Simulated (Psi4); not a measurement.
**wB97X-V/def2-SVP run of TiF4 (SMILES [F][Ti]([F])([F])[F])**

What is the energy change on altering one bond length of TiF4 at wB97X-V/def2-SVP? 

The calculation is run with Psi4 1.11.

2 further runs of the same task are left out: 1 that didn't finish, 1 set aside as unsound or not needed.

### Step 1. The molecule

TiF4: 5 atoms, total charge 0, spin state singlet. SMILES: `[F][Ti]([F])([F])[F]`. The shape is that of a PBE0-D4/def2-TZVP optimisation.

Bond lengths: F1–Ti2 1.740 Å, Ti2–F3 1.740 Å, Ti2–F4 1.740 Å, Ti2–F5 1.740 Å. Angles: F1–Ti2–F3 109.5°, F1–Ti2–F4 109.5°, F1–Ti2–F5 109.5°, F3–Ti2–F4 109.5°, F3–Ti2–F5 109.5°, F4–Ti2–F5 109.5°.

### Step 2. The energy at wB97X-V/def2-SVP

f4ti_ase.py

```python
import numpy as np
from ase.calculators.psi4 import Psi4
from ase import Atoms

atoms = Atoms(['F', 'Ti', 'F', 'F', 'F'], positions=[
    [0.175050, -0.756690, 1.556510],
    [-0.000010, 0.000040, 0.000020],
    [-1.250130, 1.207040, 0.079520],
    [-0.427660, -1.200750, -1.183680],
    [1.502740, 0.750380, -0.452370],
])
calc = Psi4(atoms=atoms, method='wb97x-v', basis='def2-SVP', memory='2200MB', num_threads=1, charge=0, multiplicity=1, label='psi4-calc')
calc.psi4.set_options({'puream': True, 'e_convergence': 1e-09, 'd_convergence': 1e-08, 'scf_type': 'pk', 'dft_radial_points': 99, 'dft_spherical_points': 590})
atoms.calc = calc

print(f'energy: {atoms.get_potential_energy():.6f} eV')
```

Started as:

```sh
$ python f4ti_ase.py
```

psi4-calc.dat:

```text
[...]
  Running in c1 symmetry.
[...]
  Nuclear repulsion =  331.469148447918371
[...]
  Multiplicity = 1
[...]
  Nalpha       = 29
  Nbeta        = 29
[...]
    Number of basis functions: 87
[...]
   @RKS iter   1: -1247.98619433557383   -1.26381e+00   1.17779e-02 ADIIS/DIIS
[...]
   @RKS iter  12: -1248.43810159555255    2.27374e-13   7.85105e-09 DIIS
[...]
    Orbital Energies [Eh]
    ---------------------
    Doubly Occupied:
       1A   -178.991587     2A    -24.788188     3A    -24.788154
       4A    -24.788151     5A    -24.788150     6A    -20.171860
       7A    -16.884211     8A    -16.884211     9A    -16.884211
      10A     -2.653829    11A     -1.767897    12A     -1.767895
      13A     -1.767894    14A     -1.289847    15A     -1.273224
      16A     -1.273221    17A     -1.273218    18A     -0.609585
      19A     -0.609584    20A     -0.609577    21A     -0.599516
      22A     -0.599507    23A     -0.578558    24A     -0.561124
      25A     -0.561123    26A     -0.561122    27A     -0.542666
      28A     -0.542663    29A     -0.542662
[...]
  @RKS Final Energy: -1248.43810159555255
   => Energetics <=
    Nuclear Repulsion Energy =            331.4691484479183714
    One-Electron Energy =               -2379.5088726827848404
    Two-Electron Energy =                 861.8549208835826221
    DFT Exchange-Correlation Energy =     -62.4939056566154676
    Empirical Dispersion Energy =           0.0000000000000000
    VV10 Nonlocal Energy =                  0.2406074123466268
    Total Energy =                      -1248.4381015955525527
[...]
 Multipole Moments:
 ------------------------------------------------------------------------------------
     Multipole            Electronic (a.u.)      Nuclear  (a.u.)        Total (a.u.)
 ------------------------------------------------------------------------------------
 L = 1.  Multiply by 2.5417464519 to convert [e a0] to [Debye]
 Dipole X            :         -0.0000135            0.0000083           -0.0000053
 Dipole Y            :          0.0001622           -0.0000372            0.0001250
 Dipole Z            :          0.0000787           -0.0000207            0.0000580
 Magnitude           :                                                    0.0001379
[...]
```

The script printed:

```text
energy: -33971.731110 eV
```

Wall time 61 s (1 thread of AMD EPYC 7B13 (Zen 3), shared host); peak memory 0.92 GiB.

### Step 3. The distorted shape

job.dat

```
memory 2200 MB

molecule {
  F      0.45199603    -1.08962364     3.27684746
  Ti     0.12118058     0.34038881     0.33550765
  F     -2.24120385     2.62128824     0.48574087
  F     -0.80816027    -2.26908864    -2.23683102
  F      2.96096651     1.75832591    -0.51938556
  units au
  symmetry c1
}

set basis def2-SVP
set reference rks
set puream true
set e_convergence 1e-09
set d_convergence 1e-08
set scf_type pk
set dft_radial_points 99
set dft_spherical_points 590

result = energy('wb97x-v')
print_variables()
```

Started as:

```sh
$ psi4 job.dat job.out -n 1
```

job.out:

```text
[...]
  Running in c1 symmetry.
[...]
  Nuclear repulsion =  320.404965706107134
[...]
  Multiplicity = 1
[...]
  Nalpha       = 29
  Nbeta        = 29
[...]
    Number of basis functions: 87
[...]
   @RKS iter   1: -1247.90100776347549   -1.32889e+00   1.21007e-02 ADIIS/DIIS
[...]
   @RKS iter  14: -1248.40807279595333   -6.13909e-12   6.11474e-09 DIIS
[...]
    Orbital Energies [Eh]
    ---------------------
    Doubly Occupied:
       1A   -179.033410     2A    -24.808469     3A    -24.808444
       4A    -24.808440     5A    -24.734293     6A    -20.209566
       7A    -16.922735     8A    -16.922232     9A    -16.922232
      10A     -2.679888    11A     -1.794089    12A     -1.794086
      13A     -1.779941    14A     -1.304100    15A     -1.291628
      16A     -1.291628    17A     -1.213734    18A     -0.625895
      19A     -0.625894    20A     -0.610477    21A     -0.605085
      22A     -0.605077    23A     -0.585168    24A     -0.570599
      25A     -0.570596    26A     -0.560013    27A     -0.522628
      28A     -0.492651    29A     -0.492649
[...]
  @RKS Final Energy: -1248.40807279595333
   => Energetics <=
    Nuclear Repulsion Energy =            320.4049657061071343
    One-Electron Energy =               -2356.8995753008343854
    Two-Electron Energy =                 850.2696984507044817
    DFT Exchange-Correlation Energy =     -62.4245699738175333
    Empirical Dispersion Energy =           0.0000000000000000
    VV10 Nonlocal Energy =                  0.2414083218873447
    Total Energy =                      -1248.4080727959531032
[...]
 Multipole Moments:
 ------------------------------------------------------------------------------------
     Multipole            Electronic (a.u.)      Nuclear  (a.u.)        Total (a.u.)
 ------------------------------------------------------------------------------------
 L = 1.  Multiply by 2.5417464519 to convert [e a0] to [Debye]
 Dipole X            :          0.1500241           -0.0132582            0.1367659
 Dipole Y            :          0.4214677           -0.0372878            0.3841799
 Dipole Z            :          0.4153604           -0.0367411            0.3786192
 Magnitude           :                                                    0.5564635
[...]
```

It took 68 s on 1 thread of AMD EPYC 7B13 (Zen 3), shared host; peak memory 0.88 GiB.

### Step 4. Outcome

At wB97X-V/def2-SVP:

| quantity | value |
| --- | --- |
| first shape: total energy | -1248.43810 Eh |
| first shape: dipole moment | 0.00 D |
| first shape: HOMO energy | -14.77 eV |
| first shape: LUMO energy | -0.73 eV |
| first shape: HOMO–LUMO gap | 14.04 eV |
| distorted shape: total energy | -1248.40807 Eh |
| distorted shape: dipole moment | 1.41 D |
| distorted shape: HOMO energy | -13.41 eV |
| distorted shape: LUMO energy | -1.55 eV |
| distorted shape: HOMO–LUMO gap | 11.86 eV |
| energy change with the Ti2–F4 bond stretched from 1.740 to 2.000 Å | 0.817 eV |

**Reading.** With the Ti2–F4 bond stretched from 1.740 to 2.000 Å the energy rises by 0.82 eV (18.8 kcal/mol). The first shape isn't relaxed at this level, so the change isn't measured from a minimum.
